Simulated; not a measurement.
# SrGa3: one candidate structure, part 2 of 2

Where does SrGa3 go from the start given, TiAl3 (D0_22) type (I4/mmm, No. 139)?

DFT PBE, scalar-relativistic, plane waves, PAW. The steps go on from the part before.

## (4) Full relaxation

The input, input.yaml:

```yaml
crystal:
  lattice:
    - [-2.3236321399, 2.3236321399, 4.3827272474]
    - [2.3236321399, -2.3236321399, 4.3827272474]
    - [2.3236321399, 2.3236321399, -4.3827272474]
  atoms:
    - { symbol: Sr, position: [0.0, 0.0, 0.0] }
    - { symbol: Ga, position: [0.5, 0.5, 0.0] }
    - { symbol: Ga, position: [0.25, 0.75, 0.5] }
    - { symbol: Ga, position: [0.75, 0.25, 0.5] }
basis:
  ecutwfc: 420
kpoints:
  mp_grid: { grid: [14, 14, 14] }
hamiltonian:
  xc: pbe
scf:
  occupations: { method: gaussian, width: 0.1 }
output:
  forces: true
  stress: true
  eigenvalues: true
relax:
  adjacent_minimum: "off"
  f_tol: 0.01
  max_steps: 80
  cell: { stress_tol: 0.05 }
```

Command:

```bash
> dft run input.yaml --threads 1 --pin off --max-ram 2560MiB --backend cpu --events-out ev --progress --plain --runs-dir out
```

Log:

```text
Warning: RAYON_NUM_THREADS=1 ignored (pool sized by the plan → 1); use --threads N
Engine: dft, aarch64-unknown-linux-gnu
Pseudopotentials: kind: paw
Pseudopotential: Sr, paw, valence charge 10, recommended cutoff 420 eV (normal), Sr.paw
Pseudopotential: Ga, paw, valence charge 13, recommended cutoff 420 eV (normal), Ga.paw
Functional definition: PBE
  parameter kappa = 0.804
  parameter beta = 0.06672455060314922
  exchange = pbe_x(kappa = kappa, mu = beta*pi^2/3)
  correlation = pbe_c(beta = beta)
Crystal: 4 atoms, lattice volume = 94.654 Å³
Basis set: ecut = 420 eV, 1863 PW (Γ), exchange–correlation on 80×80×80 points (8 copies of the dense FFT grid, shifted against one another)
Bands: 30, of which v1, the nominal top of the filled ones, is band 25 counted from 1 (24 counted from 0)
Symmetry: 16 space group operations
Space group: I4/mmm (ITA 139), of the structure as read, at distance tolerance 4.6e-5 Å
k-points: 244 of 2744
Non-local potential: Sr, projectors of the file, l = 0: 3, l = 1: 2, l = 2: 2
Non-local potential: Ga, projectors of the file, l = 0: 2, l = 1: 2, l = 2: 3, l = 3: 1
PAW form: soft (Blöchl's): semilocal exchange-correlation on the pseudo side does not see the compensation charge
PAW one-centre angular grid: Sr, 110 points (default); XC on 64 Gauss nodes
PAW one-centre angular grid: Ga, 590 points (default); XC on 64 Gauss nodes
Initial density: superposition of atomic densities (neutral atoms: chi_scale 0, normalization atom), corrected by the library's trained network
Initial wavefunctions: pseudopotential atomic-orbital guess
Functional: x = pbe(κ = 0.804, μ = 0.2195149727645171), c = pbe(β = 0.06672455060314922)
SCF iter   1: F=—  HF=-14893.995729 eV  |F-HF|=—  |Δ(HF+E_count)|=         —  Δρ=1.55e-3  dr2=5.41e-3  ethr=1.77e-3  ⟨swp⟩=7.8  Hψ=35061  notcnv=0
preconditioner: auto → Kerker (q_TF=auto, 2.445 Å⁻¹)  [metal: Δε(μ)=0.007 eV  Ē_g=14.857 eV  σ=0.100 eV  W_gap=0.04  n_scr=22 (ndim 8)  ℏωp=26.2 eV  f_vac=0.000  D(μ)=1.93/eV (n_scr^D=14)]
SCF iter   2: F=—  HF=-14893.995515 eV  |F-HF|=—  |Δ(HF+E_count)|=   2.14e-4  Δρ=1.08e-3  dr2=3.37e-3  ethr=1.10e-5  ⟨swp⟩=2.2  Hψ=14692  notcnv=0  defer=3
SCF iter   3: F=—  HF=-14893.994999 eV  |F-HF|=—  |Δ(HF+E_count)|=   5.15e-4  Δρ=6.65e-4  dr2=4.49e-4  ethr=6.88e-6  ⟨swp⟩=2.0  Hψ=12102  notcnv=0  defer=3
SCF iter   4: F=—  HF=-14893.994638 eV  |F-HF|=—  |Δ(HF+E_count)|=   3.61e-4  Δρ=2.04e-4  dr2=2.78e-5  ethr=9.16e-7  ⟨swp⟩=2.0  Hψ=12116  notcnv=0  defer=3
SCF iter   5: F=—  HF=-14893.994640 eV  |F-HF|=—  |Δ(HF+E_count)|=   1.87e-6  Δρ=9.87e-5  dr2=9.47e-6  ethr=5.67e-8  ⟨swp⟩=2.0  Hψ=13094  notcnv=0  defer=3
SCF iter   6: F=—  HF=-14893.994640 eV  |F-HF|=—  |Δ(HF+E_count)|=   4.69e-7  Δρ=1.82e-5  dr2=4.80e-7  ethr=1.93e-8  ⟨swp⟩=2.0  Hψ=8447  notcnv=0  defer=3
SCF iter   7: F=-14893.994640 eV  HF=-14893.994640 eV  |F-HF|=7.28e-8  |Δ(HF+E_count)|=   5.29e-9  Δρ=9.39e-6  dr2=7.45e-8  ethr=2.04e-10  ⟨swp⟩=8.8  Hψ=38468  notcnv=0
SCF 1 converged in 7 iterations: F = -14893.994640 eV  dr2 = 7.45e-8
relax step   1: F+E_penalty+E_count = -14893.99464037 eV  Δ(F+E_penalty+E_count) = +0.000e0 eV  max|allowed force component| = 2.602e-18 eV/Å  Δτ_max = 0.0000 Å  P = -0.050 GPa  Ω = 94.654 Å³  (7 SCF iters, dr2 threshold 1.00e-7 eV, accepted)
Crystal: 4 atoms, lattice volume = 94.529 Å³
Initial density: handed on by an earlier stage of this run
Initial wavefunctions: those handed on with the density
iter 1 solved again at ethr=2.45e-7 eV; its pass at ethr=3.10e-3 eV (dr2=1.20e-4 eV) is discarded
SCF iter   1: F=—  HF=-14893.995661 eV  |F-HF|=—  |Δ(HF+E_count)|=         —  Δρ=2.03e-4  dr2=4.02e-5  ethr=2.45e-7  ⟨swp⟩=3.0  Hψ=43502  notcnv=0
preconditioner: auto → Kerker (q_TF=auto, 2.445 Å⁻¹)  [metal: Δε(μ)=0.017 eV  Ē_g=14.870 eV  σ=0.100 eV  W_gap=0.10  n_scr=22 (ndim 8)  ℏωp=26.2 eV  f_vac=0.000  D(μ)=1.88/eV (n_scr^D=10)]
SCF iter   2: F=—  HF=-14893.995657 eV  |F-HF|=—  |Δ(HF+E_count)|=   4.14e-6  Δρ=1.20e-4  dr2=1.48e-5  ethr=8.21e-8  ⟨swp⟩=1.1  Hψ=7340  notcnv=0
SCF iter   3: F=—  HF=-14893.995656 eV  |F-HF|=—  |Δ(HF+E_count)|=   1.02e-6  Δρ=3.09e-5  dr2=7.46e-7  ethr=3.03e-8  ⟨swp⟩=2.0  Hψ=9894  notcnv=0
SCF iter   4: F=-14893.995655 eV  HF=-14893.995655 eV  |F-HF|=5.51e-9  |Δ(HF+E_count)|=   5.93e-7  Δρ=1.22e-5  dr2=1.04e-7  ethr=5.02e-10  ⟨swp⟩=7.0  Hψ=36836  notcnv=0
SCF 2 converged in 4 iterations: F = -14893.995655 eV  dr2 = 1.04e-7
relax step   2: F+E_penalty+E_count = -14893.99565516 eV  Δ(F+E_penalty+E_count) = -1.015e-3 eV  max|allowed force component| = 3.123e-17 eV/Å  Δτ_max = 0.0000 Å  P = -0.016 GPa  Ω = 94.529 Å³  energy of the carried Pulay correction = +2.019e-5 eV  (4 SCF iters, dr2 threshold 2.46e-7 eV, accepted)
Crystal: 4 atoms, lattice volume = 94.693 Å³
Basis set: ecut = 420 eV, 1823 PW (Γ), exchange–correlation on 80×80×80 points (8 copies of the dense FFT grid, shifted against one another)
iter 1 solved again at ethr=6.20e-6 eV; its pass at ethr=3.10e-3 eV (dr2=3.04e-3 eV) is discarded
SCF iter   1: F=—  HF=-14893.996409 eV  |F-HF|=—  |Δ(HF+E_count)|=         —  Δρ=1.55e-3  dr2=3.34e-3  ethr=6.20e-6  ⟨swp⟩=3.0  Hψ=55620  notcnv=0
preconditioner: auto → Kerker (q_TF=auto, 2.445 Å⁻¹)  [metal: Δε(μ)=0.009 eV  Ē_g=14.866 eV  σ=0.100 eV  W_gap=0.05  n_scr=22 (ndim 8)  ℏωp=26.2 eV  f_vac=0.000  D(μ)=1.87/eV (n_scr^D=14)]
SCF iter   2: F=—  HF=-14893.995961 eV  |F-HF|=—  |Δ(HF+E_count)|=   4.49e-4  Δρ=9.62e-4  dr2=1.42e-3  ethr=6.20e-6  ⟨swp⟩=1.1  Hψ=7356  notcnv=0
SCF iter   3: F=—  HF=-14893.995656 eV  |F-HF|=—  |Δ(HF+E_count)|=   3.05e-4  Δρ=2.86e-4  dr2=8.65e-5  ethr=2.89e-6  ⟨swp⟩=2.1  Hψ=12316  notcnv=0
SCF iter   4: F=—  HF=-14893.995608 eV  |F-HF|=—  |Δ(HF+E_count)|=   4.73e-5  Δρ=1.23e-4  dr2=1.89e-5  ethr=1.76e-7  ⟨swp⟩=2.0  Hψ=13198  notcnv=0
SCF iter   5: F=—  HF=-14893.995604 eV  |F-HF|=—  |Δ(HF+E_count)|=   4.21e-6  Δρ=3.29e-5  dr2=1.52e-6  ethr=3.86e-8  ⟨swp⟩=2.0  Hψ=8681  notcnv=0
SCF iter   6: F=—  HF=-14893.995604 eV  |F-HF|=—  |Δ(HF+E_count)|=   2.36e-7  Δρ=1.18e-5  dr2=1.68e-7  ethr=3.10e-9  ⟨swp⟩=2.0  Hψ=12756  notcnv=0
SCF iter   7: F=-14893.995604 eV  HF=-14893.995604 eV  |F-HF|=5.78e-8  |Δ(HF+E_count)|=   3.83e-8  Δρ=5.71e-6  dr2=1.68e-8  ethr=3.14e-10  ⟨swp⟩=8.0  Hψ=39860  notcnv=0
SCF 3 converged in 7 iterations: F = -14893.995604 eV  dr2 = 1.68e-8
relax step   3: F+E_penalty+E_count = -14893.99560397 eV  Δ(F+E_penalty+E_count) = +5.119e-5 eV  max|allowed force component| = 1.388e-17 eV/Å  Δτ_max = 0.0000 Å  P = -0.150 GPa  Ω = 94.693 Å³  energy of the carried Pulay correction = -3.019e-6 eV  (7 SCF iters, dr2 threshold 1.54e-7 eV, rejected (line search))
Crystal: 4 atoms, lattice volume = 94.258 Å³
iter 1 solved again at ethr=2.82e-6 eV; its pass at ethr=3.10e-3 eV (dr2=1.38e-3 eV) is discarded
SCF iter   1: F=—  HF=-14893.998205 eV  |F-HF|=—  |Δ(HF+E_count)|=         —  Δρ=9.04e-4  dr2=1.46e-3  ethr=2.82e-6  ⟨swp⟩=3.1  Hψ=48265  notcnv=0
preconditioner: auto → Kerker (q_TF=auto, 2.446 Å⁻¹)  [metal: Δε(μ)=0.009 eV  Ē_g=14.864 eV  σ=0.100 eV  W_gap=0.05  n_scr=22 (ndim 8)  ℏωp=26.2 eV  f_vac=0.000  D(μ)=1.62/eV (n_scr^D=10)]
SCF iter   2: F=—  HF=-14893.997979 eV  |F-HF|=—  |Δ(HF+E_count)|=   2.26e-4  Δρ=5.77e-4  dr2=6.61e-4  ethr=2.82e-6  ⟨swp⟩=1.1  Hψ=7352  notcnv=0
SCF iter   3: F=—  HF=-14893.997817 eV  |F-HF|=—  |Δ(HF+E_count)|=   1.62e-4  Δρ=2.02e-4  dr2=4.04e-5  ethr=1.35e-6  ⟨swp⟩=2.1  Hψ=12236  notcnv=0
SCF iter   4: F=—  HF=-14893.997788 eV  |F-HF|=—  |Δ(HF+E_count)|=   2.93e-5  Δρ=8.57e-5  dr2=7.59e-6  ethr=8.24e-8  ⟨swp⟩=2.0  Hψ=13131  notcnv=0
SCF iter   5: F=—  HF=-14893.997786 eV  |F-HF|=—  |Δ(HF+E_count)|=   1.42e-6  Δρ=2.00e-5  dr2=9.10e-7  ethr=1.55e-8  ⟨swp⟩=2.0  Hψ=8787  notcnv=0
SCF iter   6: F=—  HF=-14893.997788 eV  |F-HF|=—  |Δ(HF+E_count)|=   1.74e-6  Δρ=8.26e-6  dr2=6.65e-8  ethr=1.86e-9  ⟨swp⟩=2.1  Hψ=10561  notcnv=0
SCF iter   7: F=—  HF=-14893.997788 eV  |F-HF|=—  |Δ(HF+E_count)|=   3.33e-8  Δρ=4.50e-6  dr2=1.21e-8  ethr=1.36e-10  ⟨swp⟩=2.0  Hψ=13127  notcnv=0
SCF iter   8: F=—  HF=-14893.997788 eV  |F-HF|=—  |Δ(HF+E_count)|=   1.97e-8  Δρ=1.46e-6  dr2=1.16e-9  ethr=2.48e-11  ⟨swp⟩=3.0  Hψ=13063  notcnv=0
SCF iter   9: F=—  HF=-14893.997788 eV  |F-HF|=—  |Δ(HF+E_count)|=  3.77e-10  Δρ=2.94e-7  dr2=8.77e-11  ethr=2.36e-12  ⟨swp⟩=2.9  Hψ=13737  notcnv=0
SCF iter  10: F=-14893.997788 eV  HF=-14893.997788 eV  |F-HF|=1.09e-11  |Δ(HF+E_count)|=  3.46e-11  Δρ=8.89e-8  dr2=9.55e-12  ethr=1.00e-12  ⟨swp⟩=5.1  Hψ=32130  notcnv=0
the search or the solves at the SCF's close seem to have found levels that the self-consistency loop had missed (the run counts 1). By its estimate they hold under 1e-12 electrons; where the run keeps them, the occupations were computed again with them
SCF 4 converged in 10 iterations: F = -14893.997788 eV  dr2 = 9.55e-12
relax step   4: F+E_penalty+E_count = -14893.99778816 eV  Δ(F+E_penalty+E_count) = -2.133e-3 eV  max|allowed force component| = 2.299e-17 eV/Å  Δτ_max = 0.0000 Å  P = +0.045 GPa  Ω = 94.258 Å³  energy of the carried Pulay correction = +6.436e-5 eV  (10 SCF iters, accepted)
Crystal: 4 atoms, lattice volume = 94.463 Å³
iter 1 solved again at ethr=2.51e-7 eV; its pass at ethr=3.10e-3 eV (dr2=1.23e-4 eV) is discarded
SCF iter   1: F=—  HF=-14893.997824 eV  |F-HF|=—  |Δ(HF+E_count)|=         —  Δρ=1.97e-4  dr2=7.43e-5  ethr=2.51e-7  ⟨swp⟩=3.0  Hψ=44504  notcnv=0
preconditioner: auto → Kerker (q_TF=auto, 2.446 Å⁻¹)  [metal: Δε(μ)=0.007 eV  Ē_g=14.872 eV  σ=0.100 eV  W_gap=0.04  n_scr=22 (ndim 8)  ℏωp=26.2 eV  f_vac=0.000  D(μ)=1.59/eV (n_scr^D=10)]
SCF iter   2: F=—  HF=-14893.997808 eV  |F-HF|=—  |Δ(HF+E_count)|=   1.59e-5  Δρ=1.26e-4  dr2=3.31e-5  ethr=1.52e-7  ⟨swp⟩=1.1  Hψ=7348  notcnv=0
SCF iter   3: F=—  HF=-14893.997802 eV  |F-HF|=—  |Δ(HF+E_count)|=   6.31e-6  Δρ=6.32e-5  dr2=4.75e-6  ethr=6.76e-8  ⟨swp⟩=2.0  Hψ=12332  notcnv=0
SCF iter   4: F=—  HF=-14893.997799 eV  |F-HF|=—  |Δ(HF+E_count)|=   2.70e-6  Δρ=2.08e-5  dr2=4.72e-7  ethr=9.69e-9  ⟨swp⟩=2.0  Hψ=12401  notcnv=0
SCF iter   5: F=—  HF=-14893.997799 eV  |F-HF|=—  |Δ(HF+E_count)|=   1.81e-8  Δρ=6.88e-6  dr2=3.95e-8  ethr=9.62e-10  ⟨swp⟩=2.0  Hψ=13039  notcnv=0
SCF iter   6: F=-14893.997799 eV  HF=-14893.997799 eV  |F-HF|=7.28e-12  |Δ(HF+E_count)|=   1.69e-8  Δρ=1.95e-6  dr2=2.87e-9  ethr=2.34e-11  ⟨swp⟩=6.5  Hψ=36893  notcnv=0
SCF 5 converged in 6 iterations: F = -14893.997799 eV  dr2 = 2.87e-9
relax step   5: F+E_penalty+E_count = -14893.99779890 eV  Δ(F+E_penalty+E_count) = -1.073e-5 eV  max|allowed force component| = 1.388e-17 eV/Å  Δτ_max = 0.0000 Å  P = -0.043 GPa  Ω = 94.463 Å³  energy of the carried Pulay correction = +3.209e-5 eV  (6 SCF iters, dr2 threshold 1.15e-8 eV, accepted)
Crystal: 4 atoms, lattice volume = 94.362 Å³
iter 1 solved again at ethr=2.78e-8 eV; its pass at ethr=3.10e-3 eV (dr2=1.36e-5 eV) is discarded
SCF iter   1: F=—  HF=-14893.997847 eV  |F-HF|=—  |Δ(HF+E_count)|=         —  Δρ=6.89e-5  dr2=1.02e-5  ethr=2.78e-8  ⟨swp⟩=3.0  Hψ=44279  notcnv=0
preconditioner: auto → Kerker (q_TF=auto, 2.446 Å⁻¹)  [metal: Δε(μ)=0.016 eV  Ē_g=14.869 eV  σ=0.100 eV  W_gap=0.09  n_scr=22 (ndim 8)  ℏωp=26.2 eV  f_vac=0.000  D(μ)=1.60/eV (n_scr^D=10)]
SCF iter   2: F=—  HF=-14893.997846 eV  |F-HF|=—  |Δ(HF+E_count)|=   1.09e-6  Δρ=4.46e-5  dr2=4.52e-6  ethr=2.08e-8  ⟨swp⟩=1.9  Hψ=11087  notcnv=0
SCF iter   3: F=—  HF=-14893.997841 eV  |F-HF|=—  |Δ(HF+E_count)|=   4.94e-6  Δρ=2.35e-5  dr2=7.72e-7  ethr=9.23e-9  ⟨swp⟩=2.0  Hψ=12334  notcnv=0
SCF iter   4: F=—  HF=-14893.997841 eV  |F-HF|=—  |Δ(HF+E_count)|=   5.38e-7  Δρ=6.94e-6  dr2=5.22e-8  ethr=1.58e-9  ⟨swp⟩=2.0  Hψ=12356  notcnv=0
SCF iter   5: F=-14893.997841 eV  HF=-14893.997841 eV  |F-HF|=1.83e-9  |Δ(HF+E_count)|=  5.13e-10  Δρ=1.73e-6  dr2=2.90e-9  ethr=1.47e-11  ⟨swp⟩=4.1  Hψ=39770  notcnv=0
SCF 6 converged in 5 iterations: F = -14893.997841 eV  dr2 = 2.90e-9
relax step   6: F+E_penalty+E_count = -14893.99784070 eV  Δ(F+E_penalty+E_count) = -4.180e-5 eV  max|allowed force component| = 2.776e-17 eV/Å  Δτ_max = 0.0000 Å  P = -0.001 GPa  Ω = 94.362 Å³  energy of the carried Pulay correction = +4.810e-5 eV  (5 SCF iters, dr2 threshold 7.20e-9 eV, accepted)
Initial wavefunctions: pseudopotential atomic-orbital guess (no wavefunctions were taken with the density)
iter 1 solved again at ethr=6.58e-7 eV; its pass at ethr=3.10e-3 eV (dr2=3.22e-4 eV) is discarded
SCF iter   1: F=—  HF=-14893.997283 eV  |F-HF|=—  |Δ(HF+E_count)|=         —  Δρ=2.79e-4  dr2=1.56e-6  ethr=6.58e-7  ⟨swp⟩=3.1  Hψ=56784  notcnv=0
preconditioner: auto → Kerker (q_TF=auto, 2.446 Å⁻¹)  [metal: Δε(μ)=0.016 eV  Ē_g=14.870 eV  σ=0.100 eV  W_gap=0.09  n_scr=22 (ndim 8)  ℏωp=26.2 eV  f_vac=0.000  D(μ)=1.60/eV (n_scr^D=10)]
SCF iter   2: F=—  HF=-14893.997646 eV  |F-HF|=—  |Δ(HF+E_count)|=   3.63e-4  Δρ=1.41e-4  dr2=4.17e-7  ethr=3.17e-9  ⟨swp⟩=2.3  Hψ=13346  notcnv=0
SCF iter   3: F=—  HF=-14893.997771 eV  |F-HF|=—  |Δ(HF+E_count)|=   1.25e-4  Δρ=9.07e-6  dr2=1.37e-8  ethr=8.51e-10  ⟨swp⟩=2.0  Hψ=12169  notcnv=0
SCF iter   4: F=—  HF=-14893.997771 eV  |F-HF|=—  |Δ(HF+E_count)|=   3.04e-7  Δρ=6.47e-7  dr2=3.63e-10  ethr=2.79e-11  ⟨swp⟩=2.0  Hψ=12402  notcnv=0
SCF iter   5: F=—  HF=-14893.997771 eV  |F-HF|=—  |Δ(HF+E_count)|=  5.31e-10  Δρ=2.76e-7  dr2=1.40e-10  ethr=1.00e-12  ⟨swp⟩=6.2  Hψ=35749  notcnv=0
SCF iter   6: F=-14893.997771 eV  HF=-14893.997771 eV  |F-HF|=1.09e-11  |Δ(HF+E_count)|=  3.64e-12  Δρ=7.76e-8  dr2=1.76e-11  ethr=1.00e-12  ⟨swp⟩=3.0  Hψ=32602  notcnv=0
SCF 7 converged in 6 iterations: F = -14893.997771 eV  dr2 = 1.76e-11
relax step   7: F+E_penalty+E_count = -14893.99777133 eV  Δ(F+E_penalty+E_count) = +6.936e-5 eV  max|allowed force component| = 2.776e-17 eV/Å  Δτ_max = 0.0000 Å  P = -0.001 GPa  Ω = 94.362 Å³  stress off target by 2.41e-3 GPa  SCF on the basis re-selected at this cell (its energy is not comparable with the rows above)  (6 SCF iters)
basis re-selected at this cell: Δ(F+E_penalty+E_count) = +6.936e-5 eV, ΔP = +0.000 GPa vs the last step (what re-selecting the basis moved, of the pressure what is left beyond the Pulay correction that the steps carried, after the strain that the cell walked since its last selection, with what the two solves' SCF thresholds leave and, on support functions, any second-order correction that the steps lacked; it is no measure of the basis error at this ecutwfc). This SCF's stress stands 2.41e-3 GPa from its target on what of the cell is left free (relax.cell.stress_tol is 5.00e-2 GPa) and its largest allowed force component is 2.78e-17 eV/Å (relax.f_tol is 1.00e-2 eV/Å): within both
SCF converged after 6 iterations
Free energy (F): -14893.997771 eV
Harris-Foulkes:  -14893.997771 eV  (|F-HF|=1.09e-11)
Internal energy: -14893.989785 eV  (E = F + TS)
E sigma→0 (E₀):  -14893.993778 eV
Entropy (-TS):   -0.007986 eV (-1.997 meV/atom)
Fermi energy:    8.676970 eV
--- Per-component energies (eV) ---
  E_band       = -229.905039
  E_kinetic    = 589.281254
  E_local      = -6389.708301  (includes V_loc(G=0)·N_el)
  E_nonlocal   = 1466.416024
  E_hartree    = 2847.267561
  E_xc         = -381.285746
  E_vxc        = -336.111355  (∫ρ·V_xc dr)
  E_paw        = -8649.320230  (= ΣΔE_a)
  E_vpaw       = -1254.317521  (= ΣTr[D̂ρ^β])
  E_aug_tail   = -0.000362  (compensation charges beyond the density's cutoff)
  E_ewald      = -4376.639985
  E_smearing   = -0.007986  (= −TS)
  E_closure    = 0.000000  (closes the sum)
  Σ components = -14893.997771   (vs F -14893.997771, Δ=0.00e0)
--- Forces (eV/Å), atoms counted from 1 ---
  atom   1  Sr     0.00000000     0.00000000     0.00000000
  atom   2  Ga    -0.00000000     0.00000000     0.00000000
  atom   3  Ga    -0.00000000     0.00000000    -0.00000000
  atom   4  Ga     0.00000000     0.00000000     0.00000000
  max |Σ_I F_I| component: 8.67e-19 eV/Å
--- Stress (GPa, compression-positive) ---
       -0.002412       0.000000       0.000000
        0.000000      -0.002412       0.000000
        0.000000      -0.000000       0.002220
  P = ⅓ Tr σ = -0.0009 GPa (-0.009 kbar)
--- Band table (eV; the first three rows and the last of 244) ---
  k-point 0: bands = ["-26.4581", "-8.6472", "-8.5569", "-8.5569", "-6.1597", "-6.1332", "-6.1032", "-6.0934", "-6.0934", "-6.0874", "-6.0874", "-6.0555", "-6.0518", "-6.0023", "-5.8980", "-5.8923", "-5.8882", "-5.8882", "-5.8853", "-0.2672", "5.7453", "6.1546", "7.5889", "7.5889", "7.9801", "8.0740", "9.9382", "9.9382", "11.9424", "12.0687"]
  k-point 1: bands = ["-26.4579", "-8.6475", "-8.5626", "-8.5591", "-6.1560", "-6.1308", "-6.1038", "-6.0930", "-6.0925", "-6.0889", "-6.0879", "-6.0566", "-6.0531", "-6.0067", "-5.8980", "-5.8910", "-5.8886", "-5.8875", "-5.8837", "-0.1886", "5.4037", "6.1185", "7.2534", "7.9264", "8.0669", "8.3783", "9.4516", "10.2135", "12.0548", "12.2772"]
  k-point 2: bands = ["-26.4573", "-8.6483", "-8.5773", "-8.5653", "-6.1476", "-6.1226", "-6.1048", "-6.0928", "-6.0922", "-6.0900", "-6.0890", "-6.0596", "-6.0577", "-6.0181", "-5.8984", "-5.8899", "-5.8881", "-5.8860", "-5.8797", "0.0428", "4.8108", "5.9402", "6.8674", "7.6401", "8.8167", "8.9177", "9.0655", "10.8753", "12.1304", "12.1571"]
  k-point 243: bands = ["-26.4570", "-8.6933", "-8.5546", "-8.5546", "-6.1523", "-6.1457", "-6.1457", "-6.1440", "-6.1075", "-6.0843", "-6.0693", "-6.0693", "-6.0507", "-6.0024", "-5.8985", "-5.8983", "-5.8733", "-5.8695", "-5.8695", "1.5675", "2.1607", "4.7042", "7.3534", "7.3534", "9.5464", "11.6822", "11.6822", "12.4994", "12.5602", "13.1246"]
--- Relaxed structure (6 steps of the walk, 5 accepted, 1 SCFs on fresh bases) ---
  F+E_penalty+E_count = -14893.99777133 eV   max|allowed force component| = 2.776e-17 eV/Å   (the final SCF, on the basis selected at the relaxed cell)
  cell:  # Å, volume = 94.3616 Å³
    - [-2.3483868828975503, 2.3483868828975503, 4.277560854008737]
    - [2.3483868828975503, -2.3483868828975503, 4.277560854008737]
    - [2.3483868828975503, 2.3483868828975503, -4.277560854008737]
  atoms:
    - { symbol: Sr, position: [-1.432900585895618e-34, -6.06484244630029e-35, -2.1166295126439913e-34] }
    - { symbol: Ga, position: [0.5000000000000001, 0.5000000000000001, 2.4560291011135737e-34] }
    - { symbol: Ga, position: [0.25000000000000006, 0.75, 0.5] }
    - { symbol: Ga, position: [0.75, 0.25000000000000006, 0.5] }
```

Run time: 5.1 min. Hardware: 1 thread of Arm Neoverse V1, shared host; peak memory 0.76 GiB.

The steps of the relaxation:

| step | energy from step 1 (eV/cell) | largest force component (eV/Å) | pressure (GPa) | volume (Å³) |
| --- | --- | --- | --- | --- |
| 1 | 0.0000 | 0.0000 | -0.05 | 94.65 |
| 2 | -0.0010 | 0.0000 | -0.02 | 94.53 |
| 3 | -0.0010 | 0.0000 | -0.15 | 94.69 |
| 4 | -0.0031 | 0.0000 | 0.05 | 94.26 |
| 5 | -0.0032 | 0.0000 | -0.04 | 94.46 |
| 6 | -0.0032 | 0.0000 | 0.00 | 94.36 |
| 7 | -0.0031 | 0.0000 | 0.00 | 94.36 |

Step 1 is the start. Step 7 repeats the geometry before it on a plane-wave basis chosen anew for that cell, so its energy need not be comparable with the rows above. Step 3 was tried and not accepted.

Lengths and angles in the start's conventional setting:

|  | before | after | change |
| --- | --- | --- | --- |
| a (Å) | 4.647 | 4.697 | +1.1 % |
| b (Å) | 4.647 | 4.697 | +1.1 % |
| c (Å) | 8.765 | 8.555 | -2.4 % |
| volume (Å³/atom) | 23.66 | 23.59 | -0.3 % |
| shortest distance (Å) | 3.194 | 3.176 | -0.6 % |
| space group (0.01 Å) | I4/mmm | I4/mmm | same |

The run keeps the 16 symmetry operations of the start, so it could not have lowered the symmetry.

## (5) Results

What follows sums up all 2 parts. Changes of volume or cell count from the first structure of part 1.

Formation energies count from the elements, computed with the same settings in runs not shown here.

| quantity | value |
| --- | --- |
| cell (conventional) | a = 4.697 Å, b = 4.697 Å, c = 8.555 Å, α = 90.00°, β = 90.00°, γ = 90.00° |
| space group | I4/mmm (No. 139) |
| volume | 23.59 Å³/atom |
| gap on the mesh | none (metal) |
| formation energy from the elements | -0.178 eV/atom |

The space group stayed I4/mmm, and from the first guess the volume went from 21.42 to 23.59 Å³/atom. With -0.18 eV/atom it lies under the elements, which doesn't yet make it stable against other compounds of them.
